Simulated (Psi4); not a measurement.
# SnH2ClO2 (SMILES [OH][Sn]([OH])[Cl]): UPBE/def2-SVP (core potential)

Aim: the energy change on altering one bond length of SnH2ClO2 at UPBE/def2-SVP (core potential), from 2 runs. 

The calculation is run with Psi4 1.11.

2 further runs of the same task are left out: 2 that didn't finish.

### Step 1. Starting point

SnH2ClO2: 6 atoms, total charge 0, spin state doublet. SMILES: `[OH][Sn]([OH])[Cl]`. The shape is that of a PBE0-D4/def2-TZVP optimisation. This is one conformer, not always the lowest.

Bond lengths: O1–Sn2 1.969 Å, Sn2–O3 1.960 Å, Sn2–Cl4 2.349 Å, O1–H5 0.962 Å, O3–H6 0.964 Å. Angles: O1–Sn2–O3 101.9°, O1–Sn2–Cl4 109.1°, O3–Sn2–Cl4 108.0°, Sn2–O1–H5 114.3°, Sn2–O3–H6 110.7°.

### Step 2. The energy at UPBE/def2-SVP (core potential)

job.json reads:

```json
{
  "schema_name": "qcschema_input",
  "schema_version": 1,
  "molecule": {
    "schema_name": "qcschema_molecule",
    "schema_version": 2,
    "symbols": ["O", "Sn", "O", "Cl", "H", "H"],
    "geometry": [-0.84546347, 2.64656144, -0.29914365, 0.70260017, -0.60131085, -1.24665232, 2.37444088, -1.60229878, 1.90427702, -2.50993424, -3.54720491, -2.09117093, -2.23497909, 3.14903961, -1.35776822, 2.59289322, -0.16591795, 3.00315276],
    "molecular_charge": 0,
    "molecular_multiplicity": 2,
    "fix_symmetry": "c1",
    "fix_com": true,
    "fix_orientation": true
  },
  "driver": "energy",
  "model": {
    "method": "pbe",
    "basis": "def2-SVP"
  },
  "keywords": {
    "reference": "uks",
    "puream": true,
    "e_convergence": 1e-09,
    "d_convergence": 1e-08,
    "scf_type": "pk",
    "dft_radial_points": 99,
    "dft_spherical_points": 590,
    "maxiter": 100,
    "scf_properties": ["WIBERG_LOWDIN_INDICES", "MULLIKEN_CHARGES", "LOWDIN_CHARGES"]
  }
}
```

Launch:

```console
psi4 --qcschema job.json -n 1 --memory 1600MB
```

stdout:

```text
[...]
    !!!  WARNING: ECP capability is in beta. Please check occupations closely.  !!!
[...]
  Running in c1 symmetry.
[...]
  Nuclear repulsion =  256.603148435302217
[...]
  Multiplicity = 2
[...]
  Nalpha       = 29
  Nbeta        = 28
[...]
    Number of basis functions: 82
[...]
   @UKS iter   1:  -825.08550805201389   -1.04387e+00   1.34441e-02 DIIS/ADIIS
[...]
   @UKS iter  14:  -825.58288766147814   -2.84217e-12   8.88166e-09 DIIS
[...]
   @S^2 Observed:                7.516752416E-01
[...]
    Orbital Energies [Eh]
    ---------------------
    Alpha Occupied:
       1A   -100.625744     2A    -18.768138     3A    -18.765956
       4A     -9.160882     5A     -6.990358     6A     -6.982003
       7A     -6.981719     8A     -4.923183     9A     -3.305806
      10A     -3.303975    11A     -3.303166    12A     -0.988846
      13A     -0.980735    14A     -0.970416    15A     -0.967703
      16A     -0.967316    17A     -0.884116    18A     -0.862123
      19A     -0.724845    20A     -0.488350    21A     -0.432529
      22A     -0.377950    23A     -0.318095    24A     -0.306614
      25A     -0.298112    26A     -0.275883    27A     -0.269472
      28A     -0.262731    29A     -0.208661
    Alpha Virtual:
[...]
  @UKS Final Energy:  -825.58288766147814
   => Energetics <=
    Nuclear Repulsion Energy =            256.6031484353022165
    One-Electron Energy =               -1732.1662000462902142
    Two-Electron Energy =                 713.9334065750975924
    DFT Exchange-Correlation Energy =     -63.9532426255878264
    Empirical Dispersion Energy =           0.0000000000000000
    VV10 Nonlocal Energy =                  0.0000000000000000
    Total Energy =                       -825.5828876614781393
[...]
 Multipole Moments:
 ------------------------------------------------------------------------------------
     Multipole            Electronic (a.u.)      Nuclear  (a.u.)        Total (a.u.)
 ------------------------------------------------------------------------------------
 L = 1.  Multiply by 2.5417464519 to convert [e a0] to [Debye]
 Dipole X            :         14.8165355          -14.6219449            0.1945906
 Dipole Y            :         63.0240405          -62.1940992            0.8299412
 Dipole Z            :         48.1503787          -48.4898053           -0.3394266
 Magnitude           :                                                    0.9175393
[...]
  Mulliken Charges: (a.u.)
   Center  Symbol    Alpha    Beta     Spin     Total
       1     O     4.28352  4.12333  0.16019 -0.40685
       2    SN    10.91652 10.40227  0.51425  0.68121
       3     O     4.27411  4.12045  0.15366 -0.39455
       4    CL     8.70904  8.54156  0.16748 -0.25060
       5     H     0.40777  0.40836 -0.00059  0.18387
       6     H     0.40904  0.40402  0.00501  0.18694
   Total alpha = 29.00000, Total beta = 28.00000, Total charge =  0.00000
  Lowdin Charges: (a.u.)
   Center  Symbol    Alpha    Beta     Spin     Total
[...]
```

The result, in JSON:

```text
{
 "driver": "energy",
 "model": {
  "method": "pbe",
  "basis": "def2-SVP"
 },
 "success": true,
 "return_result": -825.5828876614781,
 "properties": {
  "calcinfo_nbasis": 82,
  "calcinfo_nmo": 82,
  "calcinfo_nalpha": 29,
  "calcinfo_nbeta": 28,
  "calcinfo_natom": 6,
  "nuclear_repulsion_energy": 256.6031484353022,
  "return_energy": -825.5828876614781,
  "scf_one_electron_energy": -1732.1662000462902,
  "scf_two_electron_energy": 713.9334065750976,
  "scf_xc_energy": -63.953242625587826,
  "scf_dipole_moment": [0.19459061042470793, 0.8299412265507087, -0.3394266245010513],
  "scf_total_energy": -825.5828876614781,
  "scf_iterations": 14
 }
}
```

It took 13 s on 1 thread of Intel Xeon 6975P-C (Granite Rapids), shared host; peak memory 0.87 GiB.

### Step 3. The distorted shape, same level

calc.dat reads:

```
memory 1.6 GB

molecule {
  0 2
  O
  Sn 1 R2
  O 2 R3 1 A3
  Cl 2 R4 1 A4 3 D4
  H 1 R5 2 A5 3 D5
  H 3 R6 2 A6 1 D6

  R2 = 1.968863
  R3 = 2.2546
  A3 = 101.94816
  R4 = 2.349444
  A4 = 109.06192
  D4 = 114.03638
  R5 = 0.96187
  A5 = 114.27193
  D5 = -158.51772
  R6 = 0.96398
  A6 = 110.7395
  D6 = -18.94985
  units angstrom
  symmetry c1
  no_reorient
  no_com
}

set basis def2-SVP
set reference uks
set puream true
set e_convergence 1e-09
set d_convergence 1e-08
set scf_type pk
set dft_radial_points 99
set dft_spherical_points 590
set maxiter 100

energy_value = energy("pbe")
```

Launch:

```console
psi4 -i calc.dat -o calc.out -n 1
```

calc.out:

```text
[...]
    !!!  WARNING: ECP capability is in beta. Please check occupations closely.  !!!
[...]
  Running in c1 symmetry.
[...]
  Nuclear repulsion =  247.566928851709662
[...]
  Multiplicity = 2
[...]
  Nalpha       = 29
  Nbeta        = 28
[...]
    Number of basis functions: 82
[...]
   @UKS iter   1:  -825.10275945631849   -1.07038e+00   1.28235e-02 DIIS/ADIIS
[...]
   @UKS iter  16:  -825.57329986914294    0.00000e+00   5.38052e-09 DIIS
[...]
   @S^2 Observed:                7.532803873E-01
[...]
    Orbital Energies [Eh]
    ---------------------
    Alpha Occupied:
       1A   -100.631123     2A    -18.772868     3A    -18.758498
       4A     -9.166266     5A     -6.995505     6A     -6.987482
       7A     -6.987196     8A     -4.929102     9A     -3.311062
      10A     -3.310091    11A     -3.308419    12A     -0.988633
      13A     -0.977480    14A     -0.973827    15A     -0.971953
      16A     -0.971481    17A     -0.879382    18A     -0.852398
      19A     -0.729835    20A     -0.481730    21A     -0.412357
      22A     -0.378435    23A     -0.317576    24A     -0.299629
      25A     -0.294785    26A     -0.279291    27A     -0.272433
      28A     -0.243190    29A     -0.219069
    Alpha Virtual:
[...]
  @UKS Final Energy:  -825.57329986914294
   => Energetics <=
    Nuclear Repulsion Energy =            247.5669288517096618
    One-Electron Energy =               -1714.1282427952137368
    Two-Electron Energy =                 704.8764126006782362
    DFT Exchange-Correlation Energy =     -63.8883985263171610
    Empirical Dispersion Energy =           0.0000000000000000
    VV10 Nonlocal Energy =                  0.0000000000000000
    Total Energy =                       -825.5732998691429430
[...]
 Multipole Moments:
 ------------------------------------------------------------------------------------
     Multipole            Electronic (a.u.)      Nuclear  (a.u.)        Total (a.u.)
 ------------------------------------------------------------------------------------
 L = 1.  Multiply by 2.5417464519 to convert [e a0] to [Debye]
 Dipole X            :        -25.3461707           24.7450429           -0.6011279
 Dipole Y            :          5.2778129           -4.7053173            0.5724956
 Dipole Z            :          2.5500802           -3.1578156           -0.6077354
 Magnitude           :                                                    1.0288091
[...]
```

It took 14 s on 1 thread of Intel Xeon 6975P-C (Granite Rapids), shared host; peak memory 0.86 GiB.

### Step 4. Summary of results

Level: UPBE/def2-SVP (core potential).

```
                                                          quantity          value
                                         first shape: total energy  -825.58289 Eh
                                        first shape: dipole moment         2.33 D
                   first shape: HOMO energy (highest over α and β)       -5.68 eV
                    first shape: LUMO energy (lowest over α and β)       -4.86 eV
                                                 first shape: ⟨S²⟩          0.752
                                     distorted shape: total energy  -825.57330 Eh
                                    distorted shape: dipole moment         2.61 D
               distorted shape: HOMO energy (highest over α and β)       -5.96 eV
                distorted shape: LUMO energy (lowest over α and β)       -5.17 eV
                                             distorted shape: ⟨S²⟩          0.753
energy change with the Sn2–O3 bond stretched from 1.960 to 2.255 Å       0.261 eV
```

With the Sn2–O3 bond stretched from 1.960 to 2.255 Å the energy rises by 0.26 eV (6.0 kcal/mol). The first shape isn't relaxed at this level, so the change isn't measured from a minimum. Mulliken charges (first shape) run from -0.41 on O1 to +0.68 on Sn2.
